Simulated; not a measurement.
# AlGaSbN: lattice vibrations and screening, part 3 of 4

Aim: for AlGaSbN, relax the cell, relax to small forces and stress and get the zone-centre modes.

DFT PBE, scalar-relativistic, plane waves, PAW. The steps go on from the part before. This is a trial structure built by rule; it need not be a known or stable form of this composition.

### Step 5. Relaxing to 0.001 eV/Å, with the smearing for a metal

Response runs need a geometry at rest under their own mesh and occupations; hence this stricter relaxation.

The input, input.yaml:

```yaml
crystal:
  lattice:
    - [3.1942720619, 0.0, 0.0]
    - [0.0, 4.0949922965, 0.0]
    - [0.0, 0.0, 5.8263581735]
  atoms:
    - { symbol: Al, position: [0.5, 0.5, 0.4135756729] }
    - { symbol: Ga, position: [0.0, 0.0, 0.1261690609] }
    - { symbol: Sb, position: [0.5, 0.0, 0.7164885468] }
    - { symbol: "N", position: [0.0, 0.5, 0.2437667194] }
basis:
  ecutwfc: 420
kpoints:
  mp_grid: { grid: [12, 12, 8] }
hamiltonian:
  xc: pbe
scf:
  occupations: { method: fermi_dirac, width: 0.15 }
output:
  forces: true
  stress: true
  eigenvalues: true
relax:
  adjacent_minimum: "off"
  f_tol: 0.001
  max_steps: 60
  cell: { stress_tol: 0.01 }
```

Run with:

```bash
> dft run input.yaml --threads 2 --pin off --max-ram 7168MiB --backend cpu --events-out ev --progress --plain --runs-dir out
```

The program printed:

```text
Warning: RAYON_NUM_THREADS=2 ignored (pool sized by the plan → 2); use --threads N
band count auto-derived: 23 (N_el = 36.0; filled up to band 18; 22 by the electrons, moments and atoms)
Engine: dft, x86_64-unknown-linux-gnu
Pseudopotentials: kind: paw
Pseudopotential: Al, paw, valence charge 3, recommended cutoff 420 eV (normal), Al.paw
Pseudopotential: Ga, paw, valence charge 13, recommended cutoff 420 eV (normal), Ga.paw
Pseudopotential: Sb, paw, valence charge 15, recommended cutoff 420 eV (normal), Sb.paw
Pseudopotential: N, paw, valence charge 5, recommended cutoff 420 eV (normal), N.paw
Functional definition: PBE
  parameter kappa = 0.804
  parameter beta = 0.06672455060314922
  exchange = pbe_x(kappa = kappa, mu = beta*pi^2/3)
  correlation = pbe_c(beta = beta)
Crystal: 4 atoms, lattice volume = 76.212 Å³
Basis set: ecut = 420 eV, 1485 PW (Γ), exchange–correlation on 48×60×80 points (8 copies of the dense FFT grid, shifted against one another)
Bands: 23, of which v1, the nominal top of the filled ones, is band 18 counted from 1 (17 counted from 0)
Symmetry: 4 space group operations
Space group: Pmm2 (ITA 25), of the structure as read, at distance tolerance 4.2e-5 Å
k-points: 245 of 1152 (time reversal used)
Non-local potential: Al, projectors of the file, l = 0: 2, l = 1: 2, l = 2: 1
Non-local potential: Ga, projectors of the file, l = 0: 2, l = 1: 2, l = 2: 3, l = 3: 1
Non-local potential: Sb, projectors of the file, l = 0: 2, l = 1: 2, l = 2: 2, l = 3: 2
Non-local potential: N, projectors of the file, l = 0: 2, l = 1: 2, l = 2: 1
PAW form: soft (Blöchl's): semilocal exchange-correlation on the pseudo side does not see the compensation charge
PAW one-centre angular grid: Al, 110 points (default); XC on 64 Gauss nodes
PAW one-centre angular grid: Ga, 590 points (default); XC on 64 Gauss nodes
PAW one-centre angular grid: Sb, 590 points (default); XC on 64 Gauss nodes
PAW one-centre angular grid: N, 110 points (default); XC on 64 Gauss nodes
Initial density: superposition of atomic densities (neutral atoms: chi_scale 0, normalization atom), corrected by the library's trained network
Initial wavefunctions: pseudopotential atomic-orbital guess
Functional: x = pbe(κ = 0.804, μ = 0.2195149727645171), c = pbe(β = 0.06672455060314922)
SCF iter   1: F=—  HF=-11189.570150 eV  |F-HF|=—  |Δ(HF+E_count)|=         —  Δρ=3.08e-3  dr2=1.78e-2  ethr=1.77e-3  ⟨swp⟩=5.9  Hψ=28257  notcnv=0
preconditioner: auto → LDOS  [metal: Δε(μ)=0.022 eV  Ē_g=12.861 eV  σ=0.150 eV  W_gap=0.04  n_scr=16 (ndim 8)  ℏωp=21.7 eV  f_vac=0.021  D(μ)=1.09/eV (n_scr^D=4)  β→1.0]
SCF iter   2: F=—  HF=-11189.568394 eV  |F-HF|=—  |Δ(HF+E_count)|=   1.76e-3  Δρ=2.31e-3  dr2=9.45e-3  ethr=4.95e-5  ⟨swp⟩=2.0  Hψ=12235  notcnv=0
SCF iter   3: F=—  HF=-11189.566011 eV  |F-HF|=—  |Δ(HF+E_count)|=   2.38e-3  Δρ=4.68e-4  dr2=4.25e-4  ethr=2.63e-5  ⟨swp⟩=2.0  Hψ=9971  notcnv=0
SCF iter   4: F=—  HF=-11189.565928 eV  |F-HF|=—  |Δ(HF+E_count)|=   8.25e-5  Δρ=1.25e-4  dr2=8.98e-6  ethr=1.18e-6  ⟨swp⟩=2.0  Hψ=10065  notcnv=0
SCF iter   5: F=—  HF=-11189.565954 eV  |F-HF|=—  |Δ(HF+E_count)|=   2.56e-5  Δρ=3.43e-5  dr2=9.24e-7  ethr=2.49e-8  ⟨swp⟩=2.0  Hψ=10123  notcnv=0
SCF iter   6: F=—  HF=-11189.565954 eV  |F-HF|=—  |Δ(HF+E_count)|=   4.12e-7  Δρ=1.78e-5  dr2=1.52e-7  ethr=2.78e-10  ⟨swp⟩=6.8  Hψ=28404  notcnv=0
SCF iter   7: F=-11189.565954 eV  HF=-11189.565954 eV  |F-HF|=3.56e-9  |Δ(HF+E_count)|=   2.72e-8  Δρ=4.40e-6  dr2=1.17e-8  ethr=2.78e-10  ⟨swp⟩=4.6  Hψ=19281  notcnv=0
SCF 1 converged in 7 iterations: F = -11189.565954 eV  dr2 = 1.17e-8
relax step   1: F+E_penalty+E_count = -11189.56595419 eV  Δ(F+E_penalty+E_count) = +0.000e0 eV  max|allowed force component| = 3.769e-2 eV/Å  Δτ_max = 0.0000 Å  P = +0.058 GPa  Ω = 76.212 Å³  (7 SCF iters, dr2 threshold 1.00e-7 eV, accepted)
Crystal: 4 atoms, lattice volume = 76.396 Å³
Initial density: handed on by an earlier stage of this run
Initial wavefunctions: those handed on with the density
iter 1 solved again at ethr=1.81e-7 eV; its pass at ethr=3.10e-3 eV (dr2=6.51e-5 eV) is discarded
SCF iter   1: F=—  HF=-11189.566011 eV  |F-HF|=—  |Δ(HF+E_count)|=         —  Δρ=2.80e-4  dr2=6.61e-5  ethr=1.81e-7  ⟨swp⟩=2.4  Hψ=29945  notcnv=0
preconditioner: auto → LDOS  [metal: Δε(μ)=0.018 eV  Ē_g=12.862 eV  σ=0.150 eV  W_gap=0.03  n_scr=16 (ndim 8)  ℏωp=21.7 eV  f_vac=0.021  D(μ)=1.11/eV (n_scr^D=4)  β→1.0]
SCF iter   2: F=—  HF=-11189.566033 eV  |F-HF|=—  |Δ(HF+E_count)|=   2.15e-5  Δρ=1.31e-4  dr2=3.10e-5  ethr=1.81e-7  ⟨swp⟩=2.0  Hψ=10133  notcnv=0
SCF iter   3: F=—  HF=-11189.566026 eV  |F-HF|=—  |Δ(HF+E_count)|=   6.98e-6  Δρ=4.18e-5  dr2=3.11e-6  ethr=8.62e-8  ⟨swp⟩=2.0  Hψ=10082  notcnv=0
SCF iter   4: F=-11189.566025 eV  HF=-11189.566025 eV  |F-HF|=1.84e-8  |Δ(HF+E_count)|=   7.55e-7  Δρ=7.23e-6  dr2=5.10e-8  ethr=2.47e-10  ⟨swp⟩=4.9  Hψ=29665  notcnv=0
SCF 2 converged in 4 iterations: F = -11189.566025 eV  dr2 = 5.10e-8
relax step   2: F+E_penalty+E_count = -11189.56602480 eV  Δ(F+E_penalty+E_count) = -7.061e-5 eV  max|allowed force component| = 1.411e-2 eV/Å  Δτ_max = 0.0031 Å  P = -0.083 GPa  Ω = 76.396 Å³  energy of the carried Pulay correction = -1.834e-4 eV  (4 SCF iters, dr2 threshold 8.88e-8 eV, accepted)
Crystal: 4 atoms, lattice volume = 76.349 Å³
iter 1 solved again at ethr=8.28e-8 eV; its pass at ethr=3.10e-3 eV (dr2=2.98e-5 eV) is discarded
SCF iter   1: F=—  HF=-11189.566097 eV  |F-HF|=—  |Δ(HF+E_count)|=         —  Δρ=2.29e-4  dr2=2.90e-5  ethr=8.28e-8  ⟨swp⟩=2.0  Hψ=29686  notcnv=0
preconditioner: auto → LDOS  [metal: Δε(μ)=0.015 eV  Ē_g=12.867 eV  σ=0.150 eV  W_gap=0.02  n_scr=16 (ndim 8)  ℏωp=21.7 eV  f_vac=0.020  D(μ)=1.12/eV (n_scr^D=4)  β→1.0]
SCF iter   2: F=—  HF=-11189.566120 eV  |F-HF|=—  |Δ(HF+E_count)|=   2.29e-5  Δρ=1.03e-4  dr2=1.46e-5  ethr=8.04e-8  ⟨swp⟩=2.0  Hψ=10147  notcnv=0
SCF iter   3: F=—  HF=-11189.566116 eV  |F-HF|=—  |Δ(HF+E_count)|=   3.89e-6  Δρ=2.17e-5  dr2=9.05e-7  ethr=4.06e-8  ⟨swp⟩=2.0  Hψ=10065  notcnv=0
SCF iter   4: F=-11189.566116 eV  HF=-11189.566116 eV  |F-HF|=7.17e-9  |Δ(HF+E_count)|=   1.90e-7  Δρ=5.73e-6  dr2=2.48e-8  ethr=8.17e-11  ⟨swp⟩=4.5  Hψ=27439  notcnv=0
SCF 3 converged in 4 iterations: F = -11189.566116 eV  dr2 = 2.48e-8
relax step   3: F+E_penalty+E_count = -11189.56611627 eV  Δ(F+E_penalty+E_count) = -9.146e-5 eV  max|allowed force component| = 6.353e-3 eV/Å  Δτ_max = 0.0024 Å  P = -0.025 GPa  Ω = 76.349 Å³  energy of the carried Pulay correction = -1.367e-4 eV  (4 SCF iters, dr2 threshold 2.94e-8 eV, accepted)
Crystal: 4 atoms, lattice volume = 76.332 Å³
iter 1 solved again at ethr=1.01e-8 eV; its pass at ethr=3.10e-3 eV (dr2=3.63e-6 eV) is discarded
SCF iter   1: F=—  HF=-11189.566115 eV  |F-HF|=—  |Δ(HF+E_count)|=         —  Δρ=6.64e-5  dr2=3.80e-6  ethr=1.01e-8  ⟨swp⟩=2.0  Hψ=29686  notcnv=0
preconditioner: auto → LDOS  [metal: Δε(μ)=0.016 eV  Ē_g=12.868 eV  σ=0.150 eV  W_gap=0.03  n_scr=16 (ndim 8)  ℏωp=21.7 eV  f_vac=0.020  D(μ)=1.12/eV (n_scr^D=4)  β→1.0]
SCF iter   2: F=—  HF=-11189.566138 eV  |F-HF|=—  |Δ(HF+E_count)|=   2.31e-5  Δρ=3.80e-5  dr2=1.06e-6  ethr=1.01e-8  ⟨swp⟩=2.0  Hψ=8833  notcnv=0
SCF iter   3: F=—  HF=-11189.566138 eV  |F-HF|=—  |Δ(HF+E_count)|=   2.57e-7  Δρ=4.95e-6  dr2=3.24e-8  ethr=2.95e-9  ⟨swp⟩=2.0  Hψ=8388  notcnv=0
SCF iter   4: F=-11189.566138 eV  HF=-11189.566138 eV  |F-HF|=2.46e-9  |Δ(HF+E_count)|=   4.93e-9  Δρ=1.58e-6  dr2=3.27e-9  ethr=1.47e-11  ⟨swp⟩=5.0  Hψ=21414  notcnv=0
SCF 4 converged in 4 iterations: F = -11189.566138 eV  dr2 = 3.27e-9
relax step   4: F+E_penalty+E_count = -11189.56613802 eV  Δ(F+E_penalty+E_count) = -2.175e-5 eV  max|allowed force component| = 1.548e-3 eV/Å  Δτ_max = 0.0003 Å  P = -0.003 GPa  Ω = 76.332 Å³  energy of the carried Pulay correction = -1.195e-4 eV  (4 SCF iters, dr2 threshold 5.29e-9 eV, accepted)
Crystal: 4 atoms, lattice volume = 76.331 Å³
iter 1 solved again at ethr=5.73e-10 eV; its pass at ethr=3.10e-3 eV (dr2=2.06e-7 eV) is discarded
SCF iter   1: F=—  HF=-11189.566116 eV  |F-HF|=—  |Δ(HF+E_count)|=         —  Δρ=1.66e-5  dr2=2.41e-7  ethr=5.73e-10  ⟨swp⟩=2.0  Hψ=29683  notcnv=0
preconditioner: auto → LDOS  [metal: Δε(μ)=0.016 eV  Ē_g=12.868 eV  σ=0.150 eV  W_gap=0.03  n_scr=16 (ndim 8)  ℏωp=21.7 eV  f_vac=0.021  D(μ)=1.12/eV (n_scr^D=4)  β→1.0]
SCF iter   2: F=—  HF=-11189.566139 eV  |F-HF|=—  |Δ(HF+E_count)|=   2.36e-5  Δρ=9.50e-6  dr2=6.39e-8  ethr=5.73e-10  ⟨swp⟩=2.0  Hψ=8874  notcnv=0
SCF iter   3: F=—  HF=-11189.566139 eV  |F-HF|=—  |Δ(HF+E_count)|=   1.60e-8  Δρ=1.17e-6  dr2=1.55e-9  ethr=1.78e-10  ⟨swp⟩=2.0  Hψ=8385  notcnv=0
SCF iter   4: F=-11189.566139 eV  HF=-11189.566139 eV  |F-HF|=1.06e-10  |Δ(HF+E_count)|=  8.00e-11  Δρ=3.06e-7  dr2=1.55e-10  ethr=1.00e-12  ⟨swp⟩=5.0  Hψ=20246  notcnv=0
SCF 5 converged in 4 iterations: F = -11189.566139 eV  dr2 = 1.55e-10
relax step   5: F+E_penalty+E_count = -11189.56613946 eV  Δ(F+E_penalty+E_count) = -1.438e-6 eV  max|allowed force component| = 2.280e-4 eV/Å  Δτ_max = 0.0001 Å  P = -0.000 GPa  Ω = 76.331 Å³  energy of the carried Pulay correction = -1.183e-4 eV  (4 SCF iters, dr2 threshold 2.52e-10 eV, accepted)
Initial wavefunctions: pseudopotential atomic-orbital guess (no wavefunctions were taken with the density)
iter 1 solved again at ethr=2.73e-7 eV; its pass at ethr=3.10e-3 eV (dr2=9.82e-5 eV) is discarded
SCF iter   1: F=—  HF=-11189.566172 eV  |F-HF|=—  |Δ(HF+E_count)|=         —  Δρ=8.36e-5  dr2=1.32e-7  ethr=2.73e-7  ⟨swp⟩=2.8  Hψ=41126  notcnv=0
SCF iter   2: F=—  HF=-11189.566287 eV  |F-HF|=—  |Δ(HF+E_count)|=   1.15e-4  Δρ=4.05e-6  dr2=2.11e-8  ethr=3.67e-10  ⟨swp⟩=2.9  Hψ=10973  notcnv=0
SCF iter   3: F=—  HF=-11189.566287 eV  |F-HF|=—  |Δ(HF+E_count)|=   9.38e-9  Δρ=1.45e-6  dr2=1.08e-9  ethr=5.86e-11  ⟨swp⟩=2.0  Hψ=9497  notcnv=0
SCF iter   4: F=—  HF=-11189.566287 eV  |F-HF|=—  |Δ(HF+E_count)|=   3.16e-9  Δρ=6.93e-7  dr2=2.51e-10  ethr=2.99e-12  ⟨swp⟩=2.0  Hψ=10089  notcnv=0
SCF iter   5: F=—  HF=-11189.566287 eV  |F-HF|=—  |Δ(HF+E_count)|=  1.64e-10  Δρ=1.66e-7  dr2=1.99e-11  ethr=1.00e-12  ⟨swp⟩=2.0  Hψ=8264  notcnv=0
SCF iter   6: F=-11189.566287 eV  HF=-11189.566287 eV  |F-HF|=3.64e-12  |Δ(HF+E_count)|=  7.28e-12  Δρ=4.01e-8  dr2=1.20e-12  ethr=1.00e-12  ⟨swp⟩=5.0  Hψ=25795  notcnv=0
SCF 6 converged in 6 iterations: F = -11189.566287 eV  dr2 = 1.20e-12
relax step   6: F+E_penalty+E_count = -11189.56628723 eV  Δ(F+E_penalty+E_count) = -1.478e-4 eV  max|allowed force component| = 2.202e-4 eV/Å  Δτ_max = 0.0000 Å  P = +0.003 GPa  Ω = 76.331 Å³  stress off target by 1.78e-2 GPa  SCF on the basis re-selected at this cell (its energy is not comparable with the rows above)  (6 SCF iters)
basis re-selected at this cell: Δ(F+E_penalty+E_count) = -1.478e-4 eV, ΔP = +0.003 GPa vs the last step (what re-selecting the basis moved, of the pressure what is left beyond the Pulay correction that the steps carried, after the strain that the cell walked since its last selection, with what the two solves' SCF thresholds leave and, on support functions, any second-order correction that the steps lacked; it is no measure of the basis error at this ecutwfc). This SCF's stress stands 1.78e-2 GPa from its target on what of the cell is left free (relax.cell.stress_tol is 1.00e-2 GPa) and its largest allowed force component is 2.20e-4 eV/Å (relax.f_tol is 1.00e-3 eV/Å): not within both, so this SCF does not close the relaxation
Crystal: 4 atoms, lattice volume = 76.335 Å³
iter 1 solved again at ethr=3.21e-9 eV; its pass at ethr=3.10e-3 eV (dr2=1.15e-6 eV) is discarded
SCF iter   1: F=—  HF=-11189.566259 eV  |F-HF|=—  |Δ(HF+E_count)|=         —  Δρ=3.98e-5  dr2=1.18e-6  ethr=3.21e-9  ⟨swp⟩=2.2  Hψ=29815  notcnv=0
preconditioner: auto → LDOS  [metal: Δε(μ)=0.015 eV  Ē_g=12.868 eV  σ=0.150 eV  W_gap=0.03  n_scr=16 (ndim 8)  ℏωp=21.7 eV  f_vac=0.021  D(μ)=1.12/eV (n_scr^D=4)  β→1.0]
SCF iter   2: F=—  HF=-11189.566282 eV  |F-HF|=—  |Δ(HF+E_count)|=   2.35e-5  Δρ=1.78e-5  dr2=5.71e-7  ethr=3.21e-9  ⟨swp⟩=2.0  Hψ=10166  notcnv=0
SCF iter   3: F=—  HF=-11189.566282 eV  |F-HF|=—  |Δ(HF+E_count)|=   1.37e-7  Δρ=4.75e-6  dr2=4.22e-8  ethr=1.59e-9  ⟨swp⟩=2.0  Hψ=10075  notcnv=0
SCF iter   4: F=-11189.566282 eV  HF=-11189.566282 eV  |F-HF|=2.73e-11  |Δ(HF+E_count)|=   9.68e-9  Δρ=8.74e-7  dr2=6.23e-10  ethr=2.19e-12  ⟨swp⟩=4.0  Hψ=24948  notcnv=0
SCF 7 converged in 4 iterations: F = -11189.566282 eV  dr2 = 6.23e-10
relax step   7: F+E_penalty+E_count = -11189.56628216 eV  Δ(F+E_penalty+E_count) = +5.071e-6 eV  max|allowed force component| = 1.006e-3 eV/Å  Δτ_max = 0.0003 Å  P = +0.001 GPa  Ω = 76.335 Å³  energy of the carried Pulay correction = -7.362e-6 eV  (4 SCF iters, dr2 threshold 7.89e-10 eV, accepted)
iter 1 solved again at ethr=7.47e-11 eV; its pass at ethr=3.10e-3 eV (dr2=2.69e-8 eV) is discarded
SCF iter   1: F=—  HF=-11189.566258 eV  |F-HF|=—  |Δ(HF+E_count)|=         —  Δρ=6.98e-6  dr2=3.86e-8  ethr=7.47e-11  ⟨swp⟩=3.0  Hψ=31578  notcnv=0
SCF iter   2: F=—  HF=-11189.566282 eV  |F-HF|=—  |Δ(HF+E_count)|=   2.35e-5  Δρ=2.79e-6  dr2=1.09e-8  ethr=7.47e-11  ⟨swp⟩=2.0  Hψ=9003  notcnv=0
SCF iter   3: F=—  HF=-11189.566282 eV  |F-HF|=—  |Δ(HF+E_count)|=   2.93e-9  Δρ=7.52e-7  dr2=2.55e-10  ethr=3.04e-11  ⟨swp⟩=2.0  Hψ=7199  notcnv=0
SCF iter   4: F=-11189.566282 eV  HF=-11189.566282 eV  |F-HF|=4.37e-11  |Δ(HF+E_count)|=  3.82e-11  Δρ=2.78e-7  dr2=5.49e-11  ethr=1.00e-12  ⟨swp⟩=5.0  Hψ=21225  notcnv=0
SCF 8 converged in 4 iterations: F = -11189.566282 eV  dr2 = 5.49e-11
relax step   8: F+E_penalty+E_count = -11189.56628182 eV  Δ(F+E_penalty+E_count) = +3.388e-7 eV  max|allowed force component| = 1.893e-4 eV/Å  Δτ_max = 0.0001 Å  P = -0.000 GPa  Ω = 76.335 Å³  energy of the carried Pulay correction = -7.802e-6 eV  (4 SCF iters, dr2 threshold 6.33e-11 eV, accepted)
iter 1 solved again at ethr=2.70e-7 eV; its pass at ethr=3.10e-3 eV (dr2=9.72e-5 eV) is discarded
SCF iter   1: F=—  HF=-11189.566275 eV  |F-HF|=—  |Δ(HF+E_count)|=         —  Δρ=3.44e-6  dr2=1.32e-8  ethr=2.70e-7  ⟨swp⟩=2.8  Hψ=41119  notcnv=0
eigensolver tolerance schedule: the retry pair's looser diagonalisation over-reported the residual by 7361.23 of it (diagonalisation noise at 1.79 of the residual, at the tolerance the schedule requests for it); recorded, not acted on — ethr = c·dr2/N_el stays at c = 1.0e-1
SCF iter   2: F=—  HF=-11189.566295 eV  |F-HF|=—  |Δ(HF+E_count)|=   1.99e-5  Δρ=3.72e-6  dr2=2.13e-8  ethr=3.67e-11  ⟨swp⟩=3.3  Hψ=12429  notcnv=0
SCF iter   3: F=—  HF=-11189.566295 eV  |F-HF|=—  |Δ(HF+E_count)|=   5.63e-9  Δρ=1.74e-6  dr2=3.57e-9  ethr=3.67e-11  ⟨swp⟩=2.1  Hψ=7636  notcnv=0
SCF iter   4: F=—  HF=-11189.566295 eV  |F-HF|=—  |Δ(HF+E_count)|=  4.78e-10  Δρ=1.17e-6  dr2=1.85e-9  ethr=9.91e-12  ⟨swp⟩=1.0  Hψ=5636  notcnv=0
SCF iter   5: F=—  HF=-11189.566295 eV  |F-HF|=—  |Δ(HF+E_count)|=  3.78e-10  Δρ=6.24e-7  dr2=5.23e-10  ethr=5.15e-12  ⟨swp⟩=1.4  Hψ=5995  notcnv=0
SCF iter   6: F=—  HF=-11189.566295 eV  |F-HF|=—  |Δ(HF+E_count)|=  1.44e-10  Δρ=7.62e-8  dr2=4.34e-12  ethr=1.45e-12  ⟨swp⟩=2.0  Hψ=7251  notcnv=0
SCF iter   7: F=-11189.566295 eV  HF=-11189.566295 eV  |F-HF|=3.64e-12  |Δ(HF+E_count)|=    0.00e0  Δρ=2.50e-8  dr2=7.32e-13  ethr=1.00e-12  ⟨swp⟩=5.8  Hψ=23824  notcnv=0
SCF 9 converged in 7 iterations: F = -11189.566295 eV  dr2 = 7.32e-13
relax step   9: F+E_penalty+E_count = -11189.56629524 eV  Δ(F+E_penalty+E_count) = -1.342e-5 eV  max|allowed force component| = 1.867e-4 eV/Å  Δτ_max = 0.0000 Å  P = -0.000 GPa  Ω = 76.335 Å³  stress off target by 1.10e-3 GPa  SCF on the basis re-selected at this cell (its energy is not comparable with the rows above)  (7 SCF iters)
basis re-selected at this cell: Δ(F+E_penalty+E_count) = -1.342e-5 eV, ΔP = +0.000 GPa vs the last step (what re-selecting the basis moved, of the pressure what is left beyond the Pulay correction that the steps carried, after the strain that the cell walked since its last selection, with what the two solves' SCF thresholds leave and, on support functions, any second-order correction that the steps lacked; it is no measure of the basis error at this ecutwfc). This SCF's stress stands 1.10e-3 GPa from its target on what of the cell is left free (relax.cell.stress_tol is 1.00e-2 GPa) and its largest allowed force component is 1.87e-4 eV/Å (relax.f_tol is 1.00e-3 eV/Å): within both
SCF converged after 7 iterations
Free energy (F): -11189.566295 eV
Harris-Foulkes:  -11189.566295 eV  (|F-HF|=3.64e-12)
Internal energy: -11189.482963 eV  (E = F + TS)
E sigma→0 (E₀):  -11189.524629 eV
Entropy (-TS):   -0.083332 eV (-20.833 meV/atom)
Fermi energy:    8.567878 eV
--- Per-component energies (eV) ---
  E_band       = -226.971948
  E_kinetic    = 474.903317
  E_local      = -4046.324083  (includes V_loc(G=0)·N_el)
  E_nonlocal   = 843.907542
  E_hartree    = 1844.718954
  E_xc         = -306.750172
  E_vxc        = -258.722273  (∫ρ·V_xc dr)
  E_paw        = -7159.642074  (= ΣΔE_a)
  E_vpaw       = -930.174291  (= ΣTr[D̂ρ^β])
  E_aug_tail   = -0.000045  (compensation charges beyond the density's cutoff)
  E_ewald      = -2840.296403
  E_smearing   = -0.083332  (= −TS)
  E_closure    = 0.000000  (closes the sum)
  Σ components = -11189.566295   (vs F -11189.566295, Δ=0.00e0)
--- Forces (eV/Å), atoms counted from 1 ---
  atom   1  Al     0.00000000    -0.00000000     0.00006495
  atom   2  Ga     0.00000000     0.00000000     0.00005168
  atom   3  Sb     0.00000000     0.00000000    -0.00018666
  atom   4  N     -0.00000000     0.00000000     0.00007011
  max |Σ_I F_I| component: 7.73e-8 eV/Å
--- Stress (GPa, compression-positive) ---
        0.000092      -0.000000      -0.000000
       -0.000000      -0.001098       0.000000
       -0.000000       0.000000       0.000341
  P = ⅓ Tr σ = -0.0002 GPa (-0.002 kbar)
--- Band table (eV; the first three rows and the last of 245) ---
  k-point 0: bands = ["-20.4084", "-20.3225", "-20.2486", "-20.2298", "-20.2110", "-7.4231", "-6.6834", "-6.6162", "-6.5880", "-6.5233", "-6.1481", "-2.2247", "1.7540", "3.6448", "5.1952", "5.2593", "6.9000", "7.7255", "10.3723", "11.9526", "12.7085", "13.6493", "14.8558"]
  k-point 1: bands = ["-20.4084", "-20.3225", "-20.2486", "-20.2298", "-20.2109", "-7.4218", "-6.6833", "-6.6163", "-6.5881", "-6.5233", "-6.1395", "-2.2779", "1.8370", "3.6610", "5.1440", "5.1970", "7.0694", "7.6492", "10.4698", "11.9508", "12.8717", "13.3737", "14.5753"]
  k-point 2: bands = ["-20.4083", "-20.3225", "-20.2486", "-20.2298", "-20.2109", "-7.4186", "-6.6829", "-6.6165", "-6.5883", "-6.5233", "-6.1183", "-2.4010", "2.0399", "3.7013", "4.8934", "5.2017", "7.4740", "7.4937", "10.7060", "11.9462", "12.5542", "13.2836", "14.3582"]
  k-point 244: bands = ["-20.3618", "-20.2942", "-20.2875", "-20.2287", "-20.1889", "-6.8670", "-6.6883", "-6.5985", "-6.5928", "-6.5497", "-5.6116", "0.6616", "2.0101", "2.2378", "4.1407", "4.8354", "4.9340", "5.5317", "10.0949", "11.3617", "11.3969", "12.9459", "13.8072"]
--- Relaxed structure (7 steps of the walk, 7 accepted, 2 SCFs on fresh bases) ---
  F+E_penalty+E_count = -11189.56629524 eV   max|allowed force component| = 1.867e-4 eV/Å   (the final SCF, on the basis selected at the relaxed cell)
  cell:  # Å, volume = 76.3349 Å³
    - [3.1978932499251758, 4.896044308303976e-19, -7.775149424204587e-19]
    - [6.276629960536881e-19, 4.083685325159434, -8.921276342082878e-33]
    - [-1.4181886990224817e-18, -1.2693198807278087e-32, 5.845300936202427]
  atoms:
    - { symbol: Al, position: [0.5, 0.5, 0.41304236131865635] }
    - { symbol: Ga, position: [5.652060248987657e-20, -5.933578167935605e-34, 0.12561084619577925] }
    - { symbol: Sb, position: [0.5, 7.5950996235452485e-34, 0.7168197318681951] }
    - { symbol: N, position: [-7.698640573001605e-20, 0.5, 0.2445270606173693] }
```

Wall time 4.5 min (2 threads of Intel Xeon Platinum 8259CL at 2.50GHz (Skylake/Cascade Lake), shared host); peak memory 0.81 GiB.

The steps of the relaxation:

| step | E - E(step 1) (eV/cell) | largest force component (eV/Å) | pressure (GPa) | volume (Å³) |
| --- | --- | --- | --- | --- |
| 1 | 0.0000 | 0.0377 | 0.06 | 76.21 |
| 2 | -0.0001 | 0.0141 | -0.08 | 76.40 |
| 3 | -0.0002 | 0.0064 | -0.03 | 76.35 |
| 4 | -0.0002 | 0.0015 | 0.00 | 76.33 |
| 5 | -0.0002 | 0.0002 | 0.00 | 76.33 |
| 6 | -0.0003 | 0.0002 | 0.00 | 76.33 |
| 7 | -0.0003 | 0.0010 | 0.00 | 76.33 |
| 8 | -0.0003 | 0.0002 | 0.00 | 76.33 |
| 9 | -0.0003 | 0.0002 | 0.00 | 76.33 |

Step 1 is the start. Steps 6, 9 each repeat the geometry before them on a plane-wave basis chosen anew, so the energy can jump there without any move.

|  | before | after | change |
| --- | --- | --- | --- |
| a (Å) | 3.194 | 3.198 | +0.1 % |
| b (Å) | 4.095 | 4.084 | -0.3 % |
| c (Å) | 5.826 | 5.845 | +0.3 % |
| volume (Å³/atom) | 19.05 | 19.08 | +0.2 % |
| shortest distance (Å) | 1.879 | 1.878 | 0.0 % |
| space group (0.01 Å) | Pmm2 | Pmm2 | same |

The run keeps the 4 symmetry operations of the start, so it could not have lowered the symmetry.

[end of part 3 of 4]
